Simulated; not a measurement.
# HgTe: how the settings move a single-point run, part 2 of 2

Aim: see which settings change the result for HgTe, by how much, and at what cost.

Reference level DFT, PBE, plane waves, PAW. The steps go on from the part before.

## (6) Changing settings: symmetry.detect false

The input, input.yaml:

```yaml
crystal:
  lattice:
    - [0.0, 3.2891578878, 3.2891578878]
    - [3.2891578878, 0.0, 3.2891578878]
    - [3.2891578878, 3.2891578878, 0.0]
  atoms:
    - { symbol: Hg, position: [0.0, 0.0, 0.0] }
    - { symbol: Te, position: [0.25, 0.25, 0.25] }
  symmetry: { detect: false }
kpoints:
  mp_grid: { grid: [4, 4, 4] }
hamiltonian:
  xc: pbe
scf:
  occupations: { method: fermi_dirac, width: 0.02 }
  n_extra_bands: 4
output:
  forces: true
  stress: true
  eigenvalues: true
```

Run with:

```
> dft run input.yaml --threads 4 --pin off --max-ram 3686MiB --backend cpu --events-out ev --progress --plain --runs-dir out
```

Standard output:

```text
Warning: RAYON_NUM_THREADS=4 ignored (pool sized by the plan → 4); use --threads N
scf.n_extra_bands = 4 over 18 filled bands (N_el = 36.0): the run solves 22 bands
Engine: dft, x86_64-unknown-linux-gnu
Pseudopotentials: kind: paw
Pseudopotential: Hg, paw, valence charge 20, recommended cutoff 420 eV (normal), Hg.paw
Pseudopotential: Te, paw, valence charge 16, recommended cutoff 420 eV (normal), Te.paw
Functional definition: PBE
  parameter kappa = 0.804
  parameter beta = 0.06672455060314922
  exchange = pbe_x(kappa = kappa, mu = beta*pi^2/3)
  correlation = pbe_c(beta = beta)
Crystal: 2 atoms, lattice volume = 71.168 Å³
Basis set: ecut = 420 eV, 1411 PW (Γ), exchange–correlation on 64×64×64 points (8 copies of the dense FFT grid, shifted against one another)
Bands: 22, of which v1, the nominal top of the filled ones, is band 18 counted from 1 (17 counted from 0)
Symmetry: 1 space group operations
k-points: 36 of 64 (time reversal used)
Non-local potential: Hg, projectors of the file, l = 0: 3, l = 1: 2, l = 2: 2, l = 3: 1
Non-local potential: Te, projectors of the file, l = 0: 2, l = 1: 2, l = 2: 2, l = 3: 2
PAW form: soft (Blöchl's): semilocal exchange-correlation on the pseudo side does not see the compensation charge
PAW one-centre angular grid: Hg, 590 points (default); XC on 64 Gauss nodes
PAW one-centre angular grid: Te, 590 points (default); XC on 64 Gauss nodes
Initial density: superposition of atomic densities (neutral atoms: chi_scale 0, normalization atom), corrected by the library's trained network
Initial wavefunctions: pseudopotential atomic-orbital guess
Functional: x = pbe(κ = 0.804, μ = 0.2195149727645171), c = pbe(β = 0.06672455060314922)
SCF iter   1: F=—  HF=-20793.657165 eV  |F-HF|=—  |Δ(HF+E_count)|=         —  Δρ=5.77e-4  dr2=2.65e-4  ethr=1.77e-3  ⟨swp⟩=6.1  Hψ=3732  notcnv=0
preconditioner: auto → none  [insulator: Δε(μ)=0.694 eV  Ē_g=10.335 eV  σ=0.020 eV  W_gap=0.67  n_scr=14 (ndim 8)  ℏωp=18.7 eV  f_vac=0.197  D(μ)=1.04/eV (n_scr^D=0)  ε∞_Penn≈4.3]
SCF iter   2: F=—  HF=-20793.657595 eV  |F-HF|=—  |Δ(HF+E_count)|=   4.30e-4  Δρ=3.62e-4  dr2=7.50e-5  ethr=7.37e-7  ⟨swp⟩=3.1  Hψ=2124  notcnv=0
SCF iter   3: F=—  HF=-20793.657679 eV  |F-HF|=—  |Δ(HF+E_count)|=   8.47e-5  Δρ=1.63e-4  dr2=9.55e-6  ethr=2.08e-7  ⟨swp⟩=2.0  Hψ=1127  notcnv=0
SCF iter   4: F=—  HF=-20793.657782 eV  |F-HF|=—  |Δ(HF+E_count)|=   1.03e-4  Δρ=3.22e-5  dr2=5.95e-7  ethr=2.65e-8  ⟨swp⟩=2.6  Hψ=1238  notcnv=0
iter 5 did not close the SCF: its close was put off for the readings that it lacked (scf_convergence_deferred on its scf_iter line)
SCF iter   5: F=-20793.657785 eV  HF=-20793.657785 eV  |F-HF|=4.39e-7  |Δ(HF+E_count)|=   2.62e-6  Δρ=1.29e-5  dr2=9.54e-8  ethr=1.65e-9  ⟨swp⟩=2.0  Hψ=1117  notcnv=0
SCF iter   6: F=-20793.657786 eV  HF=-20793.657786 eV  |F-HF|=2.18e-9  |Δ(HF+E_count)|=   5.21e-7  Δρ=5.40e-6  dr2=1.69e-8  ethr=2.65e-10  ⟨swp⟩=3.1  Hψ=2889  notcnv=0
SCF 1 converged in 6 iterations: F = -20793.657786 eV  dr2 = 1.69e-8
SCF converged after 6 iterations
Free energy (F): -20793.657786 eV
Harris-Foulkes:  -20793.657786 eV  (|F-HF|=2.18e-9)
Internal energy: -20793.656592 eV  (E = F + TS)
E sigma→0 (E₀):  -20793.657189 eV
Entropy (-TS):   -0.001193 eV (-0.597 meV/atom)
Fermi energy:    7.948661 eV
--- Per-component energies (eV) ---
  E_band       = -792.676607
  E_kinetic    = 783.672890
  E_local      = -4918.258879  (includes V_loc(G=0)·N_el)
  E_nonlocal   = -237.692936
  E_hartree    = 2383.217537
  E_xc         = -344.292127
  E_vxc        = -365.861151  (∫ρ·V_xc dr)
  E_paw        = -14606.746395  (= ΣΔE_a)
  E_vpaw       = -820.965832  (= ΣTr[D̂ρ^β])
  E_aug_tail   = 0.000709  (compensation charges beyond the density's cutoff)
  E_ewald      = -3853.557391
  E_smearing   = -0.001193  (= −TS)
  E_closure    = 0.000000  (closes the sum)
  Σ components = -20793.657786   (vs F -20793.657786, Δ=0.00e0)
--- Forces (eV/Å), atoms counted from 1 ---
  atom   1  Hg    -0.00000211     0.00000073    -0.00000288
  atom   2  Te    -0.00000070     0.00000066    -0.00000057
  max |Σ_I F_I| component: 3.45e-6 eV/Å
--- Stress (GPa, compression-positive) ---
        1.625962      -0.000002      -0.000002
       -0.000002       1.625962       0.000001
       -0.000002       0.000001       1.625962
  P = ⅓ Tr σ = 1.6260 GPa (16.260 kbar)
--- Band table (eV; the first three rows and the last of 36) ---
  k-point 0: bands = ["-106.7761", "-55.2332", "-55.2332", "-55.2332", "-28.6071", "-28.6071", "-28.6071", "-28.6010", "-28.6010", "-3.6814", "0.8551", "0.8551", "0.8551", "1.3197", "1.3197", "7.0805", "7.9348", "7.9348", "7.9348", "12.2537", "12.2537", "12.2537"]
  k-point 1: bands = ["-106.7761", "-55.2333", "-55.2333", "-55.2332", "-28.6072", "-28.6070", "-28.6070", "-28.6009", "-28.6009", "-3.4373", "0.9165", "0.9165", "1.0117", "1.3193", "1.3193", "4.6811", "7.4483", "7.4483", "8.7717", "12.8070", "12.8466", "12.8466"]
  k-point 2: bands = ["-106.7761", "-55.2333", "-55.2333", "-55.2333", "-28.6074", "-28.6069", "-28.6069", "-28.6008", "-28.6008", "-3.1708", "0.9643", "0.9643", "1.3384", "1.3384", "1.5960", "2.7796", "7.0470", "7.0470", "8.6342", "13.0215", "13.0215", "14.7517"]
  k-point 35: bands = ["-106.7761", "-55.2333", "-55.2333", "-55.2333", "-28.6074", "-28.6069", "-28.6069", "-28.6008", "-28.6008", "-3.1708", "0.9643", "0.9643", "1.3384", "1.3384", "1.5960", "2.7796", "7.0470", "7.0470", "8.6342", "13.0215", "13.0215", "14.7517"]
```

It took 1.4 s on 4 threads of AMD EPYC 7R43 (Zen 3), shared host; peak memory 0.45 GiB.

Energy and cycle count are those of the reference, so the change (use of symmetry) left the result and the number of cycles as they were.

## (7) Changing settings: occupations.method methfessel_paxton, occupations.width 0.2

The input, input.yaml:

```yaml
crystal:
  lattice:
    - [0.0, 3.2891578878, 3.2891578878]
    - [3.2891578878, 0.0, 3.2891578878]
    - [3.2891578878, 3.2891578878, 0.0]
  atoms:
    - { symbol: Hg, position: [0.0, 0.0, 0.0] }
    - { symbol: Te, position: [0.25, 0.25, 0.25] }
kpoints:
  mp_grid: { grid: [4, 4, 4] }
hamiltonian:
  xc: pbe
scf:
  occupations: { method: methfessel_paxton, width: 0.2 }
  n_extra_bands: 4
output:
  forces: true
  stress: true
  eigenvalues: true
```

Run with:

```
> dft run input.yaml --threads 4 --pin off --max-ram 3686MiB --backend cpu --events-out ev --progress --plain --runs-dir out
```

Standard output:

```text
Warning: RAYON_NUM_THREADS=4 ignored (pool sized by the plan → 4); use --threads N
scf.n_extra_bands = 4 over 18 filled bands (N_el = 36.0): the run solves 22 bands
Engine: dft, x86_64-unknown-linux-gnu
Pseudopotentials: kind: paw
Pseudopotential: Hg, paw, valence charge 20, recommended cutoff 420 eV (normal), Hg.paw
Pseudopotential: Te, paw, valence charge 16, recommended cutoff 420 eV (normal), Te.paw
Functional definition: PBE
  parameter kappa = 0.804
  parameter beta = 0.06672455060314922
  exchange = pbe_x(kappa = kappa, mu = beta*pi^2/3)
  correlation = pbe_c(beta = beta)
Crystal: 2 atoms, lattice volume = 71.168 Å³
Basis set: ecut = 420 eV, 1411 PW (Γ), exchange–correlation on 64×64×64 points (8 copies of the dense FFT grid, shifted against one another)
Bands: 22, of which v1, the nominal top of the filled ones, is band 18 counted from 1 (17 counted from 0)
Symmetry: 24 space group operations
Space group: F-43m (ITA 216), of the structure as read, at distance tolerance 4.1e-5 Å
k-points: 8 of 64 (time reversal used)
Non-local potential: Hg, projectors of the file, l = 0: 3, l = 1: 2, l = 2: 2, l = 3: 1
Non-local potential: Te, projectors of the file, l = 0: 2, l = 1: 2, l = 2: 2, l = 3: 2
PAW form: soft (Blöchl's): semilocal exchange-correlation on the pseudo side does not see the compensation charge
PAW one-centre angular grid: Hg, 590 points (default); XC on 64 Gauss nodes
PAW one-centre angular grid: Te, 590 points (default); XC on 64 Gauss nodes
Initial density: superposition of atomic densities (neutral atoms: chi_scale 0, normalization atom), corrected by the library's trained network
Initial wavefunctions: pseudopotential atomic-orbital guess
Functional: x = pbe(κ = 0.804, μ = 0.2195149727645171), c = pbe(β = 0.06672455060314922)
SCF iter   1: F=—  HF=-20793.658289 eV  |F-HF|=—  |Δ(HF+E_count)|=         —  Δρ=5.76e-4  dr2=2.65e-4  ethr=1.77e-3  ⟨swp⟩=5.8  Hψ=783  notcnv=0
preconditioner: auto → none  [insulator: Δε(μ)=0.694 eV  Ē_g=10.335 eV  σ=0.200 eV  W_gap=0.66  n_scr=14 (ndim 8)  ℏωp=18.7 eV  f_vac=0.197  D(μ)=0.36/eV (n_scr^D=0)  ε∞_Penn≈4.3]
SCF iter   2: F=—  HF=-20793.658716 eV  |F-HF|=—  |Δ(HF+E_count)|=   4.27e-4  S|Δr|=    0.00e0  Δρ=3.63e-4  dr2=7.61e-5  ethr=7.35e-7  ⟨swp⟩=3.0  Hψ=446  notcnv=0
SCF iter   3: F=—  HF=-20793.658806 eV  |F-HF|=—  |Δ(HF+E_count)|=   9.06e-5  S|Δr|=    0.00e0  Δρ=1.63e-4  dr2=9.56e-6  ethr=2.11e-7  ⟨swp⟩=2.0  Hψ=241  notcnv=0
SCF iter   4: F=—  HF=-20793.658910 eV  |F-HF|=—  |Δ(HF+E_count)|=   1.04e-4  S|Δr|=    0.00e0  Δρ=3.22e-5  dr2=5.79e-7  ethr=2.65e-8  ⟨swp⟩=2.5  Hψ=253  notcnv=0
SCF iter   5: F=-20793.658913 eV  HF=-20793.658913 eV  |F-HF|=4.40e-7  |Δ(HF+E_count)|=   2.52e-6  S|Δr|=    0.00e0  Δρ=1.27e-5  dr2=9.34e-8  ethr=2.78e-10  ⟨swp⟩=7.6  Hψ=847  notcnv=0
SCF 1 converged in 5 iterations: F = -20793.658913 eV  dr2 = 9.34e-8
SCF converged after 5 iterations
Stability not checked: this state was not tested for a lower state beside it, because cold or Methfessel-Paxton smearing, or corrected tetrahedra, fill the levels in a way that the test cannot read (fill_not_monotonic; see scf.lower_state_search)
Free energy (F): -20793.658913 eV
Harris-Foulkes:  -20793.658913 eV  (|F-HF|=4.40e-7)
Internal energy: -20793.656748 eV  (E = F + TS)
E sigma→0 (E₀):  -20793.658372 eV
Entropy (-TS):   -0.002165 eV (-1.083 meV/atom)
Fermi energy:    7.974340 eV
Step filling:    the computed levels leave a gap of 0.0000 eV = 0.0 smearing widths at the electron count; against every level under it full and every level over it empty, smearing changes F+E_penalty+E_count by -2.321 meV and its σ→0 estimate by -1.780 meV
--- Per-component energies (eV) ---
  E_band       = -792.672969
  E_kinetic    = 783.672607
  E_local      = -4918.257012  (includes V_loc(G=0)·N_el)
  E_nonlocal   = -237.692981
  E_hartree    = 2383.215733
  E_xc         = -344.292020
  E_vxc        = -365.861035  (∫ρ·V_xc dr)
  E_paw        = -14606.746393  (= ΣΔE_a)
  E_vpaw       = -820.965852  (= ΣTr[D̂ρ^β])
  E_aug_tail   = 0.000709  (compensation charges beyond the density's cutoff)
  E_ewald      = -3853.557391
  E_smearing   = -0.002165  (= −TS)
  E_closure    = 0.000000  (closes the sum)
  Σ components = -20793.658913   (vs F -20793.658913, Δ=0.00e0)
--- Forces (eV/Å), atoms counted from 1 ---
  atom   1  Hg     0.00000000     0.00000000    -0.00000000
  atom   2  Te    -0.00000000     0.00000000     0.00000000
  max |Σ_I F_I| component: 1.71e-16 eV/Å
--- Stress (GPa, compression-positive) ---
        1.625099      -0.000000      -0.000000
       -0.000000       1.625099       0.000000
       -0.000000       0.000000       1.625099
  P = ⅓ Tr σ = 1.6251 GPa (16.251 kbar)
--- Band table (eV; the first three rows and the last of 8) ---
  k-point 0: bands = ["-106.7761", "-55.2332", "-55.2332", "-55.2332", "-28.6068", "-28.6068", "-28.6068", "-28.6007", "-28.6007", "-3.6812", "0.8551", "0.8551", "0.8551", "1.3197", "1.3197", "7.0806", "7.9349", "7.9349", "7.9349", "12.2537", "12.2537", "12.2537"]
  k-point 1: bands = ["-106.7761", "-55.2333", "-55.2333", "-55.2333", "-28.6069", "-28.6067", "-28.6067", "-28.6006", "-28.6006", "-3.4372", "0.9166", "0.9166", "1.0118", "1.3193", "1.3193", "4.6812", "7.4484", "7.4484", "8.7718", "12.8074", "12.8466", "12.8466"]
  k-point 2: bands = ["-106.7761", "-55.2333", "-55.2333", "-55.2333", "-28.6071", "-28.6066", "-28.6066", "-28.6006", "-28.6006", "-3.1707", "0.9644", "0.9644", "1.3384", "1.3384", "1.5960", "2.7797", "7.0471", "7.0471", "8.6343", "13.0215", "13.0215", "14.7527"]
  k-point 7: bands = ["-106.7761", "-55.2333", "-55.2333", "-55.2333", "-28.6070", "-28.6068", "-28.6064", "-28.6006", "-28.6004", "-2.9938", "1.0577", "1.0914", "1.2758", "1.2934", "1.8590", "2.7159", "5.5373", "5.6056", "10.9140", "12.5989", "13.1937", "14.1850"]
```

It took 0.6 s on 4 threads of AMD EPYC 7R43 (Zen 3), shared host; peak memory 0.4 GiB.

Changing the smearing moves the energy by -0.6 meV/atom (σ→0 values). Cost: 5 SCF cycles against 6.

## (8) All runs together

This closing draws on all 2 parts.

| run | ending | energy change | pressure (GPa) | gap (eV) | force (eV/Å) | cycles | time |
| --- | --- | --- | --- | --- | --- | --- | --- |
| reference | converged | 0 | 1.6 | 0.00 | 0.00 | 6 | 0.64 s |
| 1: ecutwfc 750 | converged | -1.6 meV/atom | 1.6 | 0.00 | 0.00 | 6 | 0.97 s |
| 2: mp_grid.grid [5, 5, 5] | converged | -27.3 meV/atom | 1.4 | 0.00 | 0.00 | 6 | 0.71 s |
| 3: n_extra_bands 1 | converged | 0.0 meV/atom | 1.6 | 0.00 | 0.00 | 6 | 0.73 s |
| 4: symmetry.detect false | converged | 0.0 meV/atom | 1.6 | 0.00 | 0.00 | 6 | 1.4 s |
| 5: occupations.method methfessel_paxton, occupations.width 0.2 | converged | -0.6 meV/atom (σ→0) | 1.6 | 0.00 | 0.00 | 5 | 0.6 s |

Residual by cycle in the longest SCF loop of each run; runs are numbered as in the table. The quantity is the density residual dr2, in eV.

| cycle | reference | run 1 | run 2 | run 3 | run 4 | run 5 |
| --- | --- | --- | --- | --- | --- | --- |
| 1 | 2.6e-4 | 2.7e-4 | 0.00117 | 3.2e-4 | 2.6e-4 | 2.6e-4 |
| 2 | 7.6e-5 | 7.0e-5 | 1.6e-4 | 1.0e-4 | 7.5e-5 | 7.6e-5 |
| 3 | 9.6e-6 | 9.9e-6 | 1.8e-5 | 1.0e-5 | 9.6e-6 | 9.6e-6 |
| 4 | 5.8e-7 | 6.2e-7 | 2.5e-6 | 5.3e-7 | 6.0e-7 | 5.8e-7 |
| 5 | 9.3e-8 | 7.2e-8 | 8.3e-8 | 1.5e-7 | 9.5e-8 | 9.3e-8 |
| 6 | 1.7e-8 | 9.0e-9 | 4.1e-9 | 3.3e-9 | 1.7e-8 | - |

What this shows: The pressure spans 1.4 to 1.6 GPa over the reference and the converged variants. 
